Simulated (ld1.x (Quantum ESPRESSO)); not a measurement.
# Pd, ultrasoft: a sweep of the scale of all radii, part 2 of 3

One potential is built and tested. Then the scale of all radii is changed, to learn what it costs or gains.

ld1.x (Quantum ESPRESSO) 7.5; first potential LDA (PZ), scalar-relativistic. Earlier steps stand in the parts before.

**3. Transferability test**

Input file Pd.test.in:

```
 &input
   title='Pd', zed=46., rel=1, dft='PZ', iswitch=2,
   config='[Kr] 4d9.75 4f-2 5s0 5p0'
 /
 &test
   file_pseudo='Pd.UPF', nconf=10,
   configts(1)='4s2 4p6 4d9.75 5s0 5p0',
   configts(2)='4s2 4p6 4d10 5s0 5p0',
   configts(3)='4s2 4p6 4d9 5s0 5p0',
   configts(4)='4s2 4p6 4d8 5s0 5p0',
   configts(5)='4s2 4p6 4d9.5 5s0 5p0',
   configts(6)='4s2 4p6 4d9 5s1 5p0',
   configts(7)='4s2 4p6 4d8 5s1 5p0',
   configts(8)='4s2 4p6 4d9 5s0 5p1',
   configts(9)='4s2 4p6 4d9.75 5s0 5p0', lsdts(9)=1,
   configts(10)='4s2 4p6 4d9 5s0 5p0', lsdts(10)=1
 /
```

Launch:

```
$ ld1.x < Pd.test.in > Pd.test.out
```

Pd.test.out, the pseudopotential blocks:

```text
     ---------------------- Testing the pseudopotential ----------------------

     Pd
     scalar relativistic calculation

     atomic number is 46.00   valence charge is 18.00
     dft =PZ   lsd =0 sic =0 latt =0  beta=0.20 tr2=1.0E-14
     mesh =1235 r(mesh) =  99.12271 xmin = -7.00 dx = 0.01250

     n l     nl             e AE (Ry)        e PS (Ry)    De AE-PS (Ry)
     1 0     4S   1( 2.00)       -6.46741       -6.46741       -0.00000
     2 1     4P   1( 6.00)       -3.96203       -3.96203       -0.00000
     3 2     4D   1( 9.75)       -0.49314       -0.49314        0.00000
     2 0     5S   1( 0.00)       -0.39625       -0.39625        0.00000
     3 1     5P   1( 0.00)       -0.11929       -0.11929       -0.00000

     eps = 1.0E-15  iter =  4

     Etot =  -10082.160663 Ry,   -5041.080331 Ha, -137174.783995 eV
     Etotps =  -272.166603 Ry,    -136.083302 Ha,   -3703.015281 eV

     Ekin =      83.966454 Ry,      41.983227 Ha,    1142.421809 eV
     Encl =    -540.725498 Ry,    -270.362749 Ha,   -7356.945187 eV
     Ehrt =     223.056179 Ry,     111.528089 Ha,    3034.833920 eV
     Ecxc =     -42.731763 Ry,     -21.365881 Ha,    -581.395252 eV
     (Ecc =     -14.113096 Ry,      -7.056548 Ha,    -192.018454 eV)
     Epseu=       4.268024 Ry,       2.134012 Ha,      58.069429 eV

     ---------------------- End of pseudopotential test ----------------------

     ---------------------- Testing the pseudopotential ----------------------

     Pd
     scalar relativistic calculation

     atomic number is 46.00   valence charge is 18.00
     dft =PZ   lsd =0 sic =0 latt =0  beta=0.20 tr2=1.0E-14
     mesh =1235 r(mesh) =  99.12271 xmin = -7.00 dx = 0.01250

     n l     nl             e AE (Ry)        e PS (Ry)    De AE-PS (Ry)
     1 0     4S   1( 2.00)       -6.27962       -6.27959       -0.00003
     2 1     4P   1( 6.00)       -3.77514       -3.77511       -0.00003
     3 2     4D   1(10.00)       -0.31692       -0.31692        0.00000
     2 0     5S   1( 0.00)       -0.26598       -0.26599        0.00002
     3 1     5P   1( 0.00)       -0.02638       -0.02640        0.00002

     eps = 2.3E-15  iter = 10

     Etot =  -10082.261635 Ry,   -5041.130817 Ha, -137176.157790 eV
     Etotps =  -272.267567 Ry,    -136.133783 Ha,   -3704.388958 eV
     dEtot_ae =      -0.100972 Ry
     dEtot_ps =      -0.100963 Ry,   Delta E=      -0.000009 Ry

     Ekin =      84.151802 Ry,      42.075901 Ha,    1144.943599 eV
     Encl =    -544.123186 Ry,    -272.061593 Ha,   -7403.173088 eV
     Ehrt =     226.340213 Ry,     113.170107 Ha,    3079.515480 eV
     Ecxc =     -42.883519 Ry,     -21.441759 Ha,    -583.459997 eV
     (Ecc =     -14.113096 Ry,      -7.056548 Ha,    -192.018454 eV)
     Epseu=       4.247123 Ry,       2.123561 Ha,      57.785048 eV

     ---------------------- End of pseudopotential test ----------------------

     ---------------------- Testing the pseudopotential ----------------------

     Pd
     scalar relativistic calculation

     atomic number is 46.00   valence charge is 18.00
     dft =PZ   lsd =0 sic =0 latt =0  beta=0.20 tr2=1.0E-14
     mesh =1235 r(mesh) =  99.12271 xmin = -7.00 dx = 0.01250

     n l     nl             e AE (Ry)        e PS (Ry)    De AE-PS (Ry)
     1 0     4S   1( 2.00)       -7.11377       -7.11442        0.00065
     2 1     4P   1( 6.00)       -4.60334       -4.60387        0.00052
     3 2     4D   1( 9.00)       -1.09420       -1.09434        0.00014
     2 0     5S   1( 0.00)       -0.83649       -0.83640       -0.00008
     3 1     5P   1( 0.00)       -0.46931       -0.46939        0.00008

     eps = 4.3E-15  iter = 10

     Etot =  -10081.571572 Ry,   -5040.785786 Ha, -137166.769000 eV
     Etotps =  -271.577471 Ry,    -135.788736 Ha,   -3694.999732 eV
     dEtot_ae =       0.589091 Ry
     dEtot_ps =       0.589132 Ry,   Delta E=      -0.000041 Ry

     Ekin =      83.065699 Ry,      41.532849 Ha,    1130.166405 eV
     Encl =    -528.964913 Ry,    -264.482457 Ha,   -7196.934285 eV
     Ehrt =     212.108687 Ry,     106.054343 Ha,    2885.885700 eV
     Ecxc =     -42.172950 Ry,     -21.086475 Ha,    -573.792220 eV
     (Ecc =     -14.113096 Ry,      -7.056548 Ha,    -192.018454 eV)
     Epseu=       4.386007 Ry,       2.193004 Ha,      59.674668 eV

     ---------------------- End of pseudopotential test ----------------------

     ---------------------- Testing the pseudopotential ----------------------

     Pd
     scalar relativistic calculation

     atomic number is 46.00   valence charge is 18.00
     dft =PZ   lsd =0 sic =0 latt =0  beta=0.20 tr2=1.0E-14
     mesh =1235 r(mesh) =  99.12271 xmin = -7.00 dx = 0.01250

     n l     nl             e AE (Ry)        e PS (Ry)    De AE-PS (Ry)
     1 0     4S   1( 2.00)       -8.12508       -8.12868        0.00360
     2 1     4P   1( 6.00)       -5.60258       -5.60533        0.00275
     3 2     4D   1( 8.00)       -2.02678       -2.02782        0.00104
     2 0     5S   1( 0.00)       -1.51294       -1.51275       -0.00019
     3 1     5P   1( 0.00)       -1.04520       -1.04627        0.00107

     eps = 1.3E-15  iter = 15

     Etot =  -10080.022147 Ry,   -5040.011074 Ha, -137145.688006 eV
     Etotps =  -270.027452 Ry,    -135.013726 Ha,   -3673.910647 eV
     dEtot_ae =       2.138516 Ry
     dEtot_ps =       2.139151 Ry,   Delta E=      -0.000635 Ry

     Ekin =      81.050823 Ry,      40.525412 Ha,    1102.752628 eV
     Encl =    -510.391965 Ry,    -255.195982 Ha,   -6944.236442 eV
     Ehrt =     195.860098 Ry,      97.930049 Ha,    2664.812392 eV
     Ecxc =     -41.232296 Ry,     -20.616148 Ha,    -560.993965 eV
     (Ecc =     -14.113096 Ry,      -7.056548 Ha,    -192.018454 eV)
     Epseu=       4.685887 Ry,       2.342943 Ha,      63.754739 eV

     ---------------------- End of pseudopotential test ----------------------

     ---------------------- Testing the pseudopotential ----------------------

     Pd
     scalar relativistic calculation

     atomic number is 46.00   valence charge is 18.00
     dft =PZ   lsd =0 sic =0 latt =0  beta=0.20 tr2=1.0E-14
     mesh =1235 r(mesh) =  99.12271 xmin = -7.00 dx = 0.01250

     n l     nl             e AE (Ry)        e PS (Ry)    De AE-PS (Ry)
     1 0     4S   1( 2.00)       -6.67014       -6.67025        0.00011
     2 1     4P   1( 6.00)       -4.16347       -4.16356        0.00009
     3 2     4D   1( 9.50)       -0.68239       -0.68241        0.00002
     2 0     5S   1( 0.00)       -0.53543       -0.53541       -0.00002
     3 1     5P   1( 0.00)       -0.22598       -0.22598       -0.00000

     eps = 2.8E-15  iter = 10

     Etot =  -10082.013979 Ry,   -5041.006990 Ha, -137172.788265 eV
     Etotps =  -272.019923 Ry,    -136.009962 Ha,   -3701.019596 eV
     dEtot_ae =       0.146683 Ry
     dEtot_ps =       0.146680 Ry,   Delta E=       0.000003 Ry

     Ekin =      83.723889 Ry,      41.861945 Ha,    1139.121545 eV
     Encl =    -537.047318 Ry,    -268.523659 Ha,   -7306.901003 eV
     Ehrt =     219.567277 Ry,     109.783639 Ha,    2987.364995 eV
     Ecxc =     -42.561649 Ry,     -21.280824 Ha,    -579.080729 eV
     (Ecc =     -14.113096 Ry,      -7.056548 Ha,    -192.018454 eV)
     Epseu=       4.297877 Ry,       2.148938 Ha,      58.475595 eV

     ---------------------- End of pseudopotential test ----------------------

     ---------------------- Testing the pseudopotential ----------------------

     Pd
     scalar relativistic calculation

     atomic number is 46.00   valence charge is 18.00
     dft =PZ   lsd =0 sic =0 latt =0  beta=0.20 tr2=1.0E-14
     mesh =1235 r(mesh) =  99.12271 xmin = -7.00 dx = 0.01250

     n l     nl             e AE (Ry)        e PS (Ry)    De AE-PS (Ry)
     1 0     4S   1( 2.00)       -6.52379       -6.52409        0.00030
     2 1     4P   1( 6.00)       -4.01117       -4.01181        0.00064
     3 2     4D   1( 9.00)       -0.50715       -0.50742        0.00027
     2 0     5S   1( 1.00)       -0.34245       -0.34227       -0.00018
     3 1     5P   1( 0.00)       -0.06672       -0.06682        0.00009

     eps = 3.3E-16  iter = 15

     Etot =  -10082.156101 Ry,   -5041.078051 Ha, -137174.721931 eV
     Etotps =  -272.161961 Ry,    -136.080980 Ha,   -3702.952117 eV
     dEtot_ae =       0.004562 Ry
     dEtot_ps =       0.004643 Ry,   Delta E=      -0.000081 Ry

     Ekin =      85.264181 Ry,      42.632091 Ha,    1160.078283 eV
     Encl =    -539.492199 Ry,    -269.746100 Ha,   -7340.165302 eV
     Ehrt =     222.467642 Ry,     111.233821 Ha,    3026.826471 eV
     Ecxc =     -42.533791 Ry,     -21.266896 Ha,    -578.701711 eV
     (Ecc =     -14.113096 Ry,      -7.056548 Ha,    -192.018454 eV)
     Epseu=       2.132206 Ry,       1.066103 Ha,      29.010143 eV

     ---------------------- End of pseudopotential test ----------------------

     ---------------------- Testing the pseudopotential ----------------------

     Pd
     scalar relativistic calculation

     atomic number is 46.00   valence charge is 18.00
     dft =PZ   lsd =0 sic =0 latt =0  beta=0.20 tr2=1.0E-14
     mesh =1235 r(mesh) =  99.12271 xmin = -7.00 dx = 0.01250

     n l     nl             e AE (Ry)        e PS (Ry)    De AE-PS (Ry)
     1 0     4S   1( 2.00)       -7.42290       -7.42544        0.00254
     2 1     4P   1( 6.00)       -4.90013       -4.90262        0.00248
     3 2     4D   1( 8.00)       -1.33728       -1.33837        0.00109
     2 0     5S   1( 1.00)       -0.94291       -0.94259       -0.00032
     3 1     5P   1( 0.00)       -0.54766       -0.54835        0.00070

     eps = 8.7E-15  iter = 15

     Etot =  -10081.247631 Ry,   -5040.623815 Ha, -137162.361561 eV
     Etotps =  -271.252866 Ry,    -135.626433 Ha,   -3690.583250 eV
     dEtot_ae =       0.913032 Ry
     dEtot_ps =       0.913737 Ry,   Delta E=      -0.000705 Ry

     Ekin =      84.785551 Ry,      42.392776 Ha,    1153.566191 eV
     Encl =    -522.991322 Ry,    -261.495661 Ha,   -7115.659428 eV
     Ehrt =     207.412331 Ry,     103.706166 Ha,    2821.988531 eV
     Ecxc =     -41.699742 Ry,     -20.849871 Ha,    -567.353897 eV
     (Ecc =     -14.113096 Ry,      -7.056548 Ha,    -192.018454 eV)
     Epseu=       1.240316 Ry,       0.620158 Ha,      16.875353 eV

     ---------------------- End of pseudopotential test ----------------------

     ---------------------- Testing the pseudopotential ----------------------

     Pd
     scalar relativistic calculation

     atomic number is 46.00   valence charge is 18.00
     dft =PZ   lsd =0 sic =0 latt =0  beta=0.20 tr2=1.0E-14
     mesh =1235 r(mesh) =  99.12271 xmin = -7.00 dx = 0.01250

     n l     nl             e AE (Ry)        e PS (Ry)    De AE-PS (Ry)
     1 0     4S   1( 2.00)       -6.65877       -6.66105        0.00228
     2 1     4P   1( 6.00)       -4.14710       -4.14849        0.00139
     3 2     4D   1( 9.00)       -0.63908       -0.63933        0.00025
     2 0     5S   1( 0.00)       -0.43450       -0.43462        0.00012
     3 1     5P   1( 1.00)       -0.13726       -0.13715       -0.00010

     eps = 6.8E-15  iter = 12

     Etot =  -10081.870756 Ry,   -5040.935378 Ha, -137170.839611 eV
     Etotps =  -271.876626 Ry,    -135.938313 Ha,   -3699.069947 eV
     dEtot_ae =       0.289907 Ry
     dEtot_ps =       0.289977 Ry,   Delta E=      -0.000070 Ry

     Ekin =      83.654974 Ry,      41.827487 Ha,    1138.183904 eV
     Encl =    -537.077380 Ry,    -268.538690 Ha,   -7307.310022 eV
     Ehrt =     220.075540 Ry,     110.037770 Ha,    2994.280259 eV
     Ecxc =     -42.388405 Ry,     -21.194203 Ha,    -576.723633 eV
     (Ecc =     -14.113096 Ry,      -7.056548 Ha,    -192.018454 eV)
     Epseu=       3.858645 Ry,       1.929323 Ha,      52.499544 eV

     ---------------------- End of pseudopotential test ----------------------

     ---------------------- Testing the pseudopotential ----------------------

     Pd
     scalar relativistic calculation

     atomic number is 46.00   valence charge is 18.00
     dft =PZ   lsd =1 sic =0 latt =0  beta=0.20 tr2=1.0E-14
     mesh =1235 r(mesh) =  99.12271 xmin = -7.00 dx = 0.01250

     n l     nl             e AE (Ry)        e PS (Ry)    De AE-PS (Ry)
     1 0     4S   1( 1.00)       -6.47275       -6.47275        0.00001
     2 1     4P   1( 3.00)       -3.96750       -3.96755        0.00005
     3 2     4D   1( 5.00)       -0.49801       -0.49805        0.00004
     2 0     5S   1( 0.00)       -0.39805       -0.39803       -0.00002
     3 1     5P   1( 0.00)       -0.12001       -0.12004        0.00003
     1 0     4S   2( 1.00)       -6.46193       -6.46192       -0.00001
     2 1     4P   2( 3.00)       -3.95642       -3.95636       -0.00005
     3 2     4D   2( 4.75)       -0.48814       -0.48811       -0.00003
     2 0     5S   2( 0.00)       -0.39442       -0.39444        0.00002
     3 1     5P   2( 0.00)       -0.11856       -0.11853       -0.00003

     eps = 6.2E-16  iter =  6

     Etot =  -10082.161280 Ry,   -5041.080640 Ha, -137174.792389 eV
     Etotps =  -272.167224 Ry,    -136.083612 Ha,   -3703.023734 eV
     dEtot_ae =      -0.000617 Ry
     dEtot_ps =      -0.000621 Ry,   Delta E=       0.000004 Ry

     Ekin =      83.966853 Ry,      41.983426 Ha,    1142.427232 eV
     Encl =    -540.726648 Ry,    -270.363324 Ha,   -7356.960830 eV
     Ehrt =     223.057034 Ry,     111.528517 Ha,    3034.845556 eV
     Ecxc =     -42.732503 Ry,     -21.366251 Ha,    -581.405316 eV
     (Ecc =     -14.113096 Ry,      -7.056548 Ha,    -192.018454 eV)
     Epseu=       4.268039 Ry,       2.134019 Ha,      58.069624 eV

     ---------------------- End of pseudopotential test ----------------------

     ---------------------- Testing the pseudopotential ----------------------

     Pd
     scalar relativistic calculation

     atomic number is 46.00   valence charge is 18.00
     dft =PZ   lsd =1 sic =0 latt =0  beta=0.20 tr2=1.0E-14
     mesh =1235 r(mesh) =  99.12271 xmin = -7.00 dx = 0.01250

     n l     nl             e AE (Ry)        e PS (Ry)    De AE-PS (Ry)
     1 0     4S   1( 1.00)       -7.13522       -7.13587        0.00065
     2 1     4P   1( 3.00)       -4.62535       -4.62606        0.00071
     3 2     4D   1( 5.00)       -1.11442       -1.11471        0.00029
     2 0     5S   1( 0.00)       -0.84493       -0.84473       -0.00020
     3 1     5P   1( 0.00)       -0.47404       -0.47441        0.00037
     1 0     4S   2( 1.00)       -7.08986       -7.09046        0.00060
     2 1     4P   2( 3.00)       -4.57893       -4.57921        0.00028
     3 2     4D   2( 4.00)       -1.07194       -1.07190       -0.00004
     2 0     5S   2( 0.00)       -0.82722       -0.82726        0.00003
     3 1     5P   2( 0.00)       -0.46410       -0.46391       -0.00019

     eps = 2.9E-15  iter = 17

     Etot =  -10081.582187 Ry,   -5040.791093 Ha, -137166.913426 eV
     Etotps =  -271.588169 Ry,    -135.794084 Ha,   -3695.145279 eV
     dEtot_ae =       0.578476 Ry
     dEtot_ps =       0.578435 Ry,   Delta E=       0.000042 Ry

     Ekin =      83.072218 Ry,      41.536109 Ha,    1130.255098 eV
     Encl =    -528.983481 Ry,    -264.491741 Ha,   -7197.186916 eV
     Ehrt =     212.122206 Ry,     106.061103 Ha,    2886.069643 eV
     Ecxc =     -42.185452 Ry,     -21.092726 Ha,    -573.962310 eV
     (Ecc =     -14.113096 Ry,      -7.056548 Ha,    -192.018454 eV)
     Epseu=       4.386341 Ry,       2.193170 Ha,      59.679205 eV

     ---------------------- End of pseudopotential test ----------------------
```

Excitation and ionisation energies from 4s2 4p6 4d9.75 5s0 5p0, with the error of the potential. Spin-polarised rows fill open shells by Hund's rule and count from the unpolarised reference.

| valence configuration | charge | ΔE all-electron (eV) | error AE − PS (meV) |
| --- | --- | --- | --- |
| 4s2 4p6 4d10 5s0 5p0 | 0 | -1.374 | -0.1 |
| 4s2 4p6 4d9 5s0 5p0 | +1 | 8.015 | -0.6 |
| 4s2 4p6 4d8 5s0 5p0 | +2 | 29.096 | -8.6 |
| 4s2 4p6 4d9.5 5s0 5p0 | +0.5 | 1.996 | 0.0 |
| 4s2 4p6 4d9 5s1 5p0 | 0 | 0.062 | -1.1 |
| 4s2 4p6 4d8 5s1 5p0 | +1 | 12.422 | -9.6 |
| 4s2 4p6 4d9 5s0 5p1 | 0 | 3.944 | -1.0 |
| 4s2 4p6 4d9.75 5s0 5p0 (spin-polarised) | +0.25 | -0.008 | +0.1 |
| 4s2 4p6 4d9 5s0 5p0 (spin-polarised) | +1 | 7.871 | +0.6 |

**4. Scattering by logarithmic derivatives**

Taken from the files of the generation run. The phase is arctan(r·u′/u) with u = r·R, unwrapped, with energies in Ry. A pole is an energy at which the radial function vanishes at the test radius. The pseudo phase is shifted by a multiple of π to meet the all-electron one at the reference energy. Levels narrower than the energy grid can be missing from the poles. Left out: p, where the overlap operator is not positive , so their phases aren't trusted. The last column is the largest difference on the grid between −1 and +1 Ry.

| channel | radius (bohr) | reference (Ry) | poles AE | poles PS | window around the reference with phases within 0.05 rad (Ry) | largest difference near zero (rad) |
| --- | --- | --- | --- | --- | --- | --- |
| s | 2.35 | -0.40 | -6.44, 3.18 | -6.44, 3.22 | the whole range | 0.001 |
| d | 2.35 | -0.49 | -0.01 | -0.01 | the whole range | 0.000 |
| f | 2.35 | 0.50 | 3.99 | 4.05 | the whole range | 0.000 |

Phases (rad) along the scan:

```tsv
E (Ry)	s AE	s PS	f AE	f PS
-8.00	1.402	1.402	1.431	1.431
-7.52	1.393	1.393	1.427	1.428
-7.04	1.377	1.377	1.423	1.423
-6.56	1.222	1.222	1.419	1.419
-6.08	-1.734	-1.734	1.414	1.414
-5.60	-1.758	-1.758	1.409	1.409
-5.12	-1.774	-1.774	1.403	1.403
-4.64	-1.789	-1.789	1.396	1.397
-4.16	-1.807	-1.806	1.389	1.389
-3.68	-1.828	-1.827	1.381	1.381
-3.20	-1.854	-1.854	1.371	1.371
-2.72	-1.888	-1.888	1.360	1.360
-2.24	-1.936	-1.936	1.347	1.347
-1.76	-2.008	-2.008	1.331	1.331
-1.28	-2.128	-2.128	1.312	1.312
-0.80	-2.360	-2.360	1.287	1.287
-0.32	-2.880	-2.879	1.253	1.253
0.16	-3.695	-3.695	1.206	1.206
0.64	-4.194	-4.193	1.134	1.134
1.12	-4.419	-4.418	1.007	1.007
1.60	-4.538	-4.536	0.733	0.733
2.08	-4.612	-4.610	0.013	0.014
2.56	-4.663	-4.661	-0.904	-0.902
3.04	-4.702	-4.700	-1.294	-1.290
3.52	-4.736	-4.732	-1.468	-1.461
4.00	-4.765	-4.761	-1.573	-1.561
4.48	-4.794	-4.787	-1.657	-1.637
4.96	-4.824	-4.815	-1.744	-1.706
```

**5. Cutoff and ghost test in a Bessel basis**

A separate test, outside the generator: the pseudo-atom's Hamiltonian at the reference potential is diagonalised in spherical Bessel functions j_l(qr) that vanish at 20 bohr, with q² up to the cutoff.

No cutoffs are read. The overlap operator is not positive in p (lowest eigenvalue -1.409), so the test is not defined there. The ghost test is not conclusive.

[end of part 2 of 3]

Time and hardware: 10 timed runs behind this (2 unconverged or failed) lasted 0.13 to 2.4 s of wall time each (median 2.2 s), on one thread (processor not recorded).
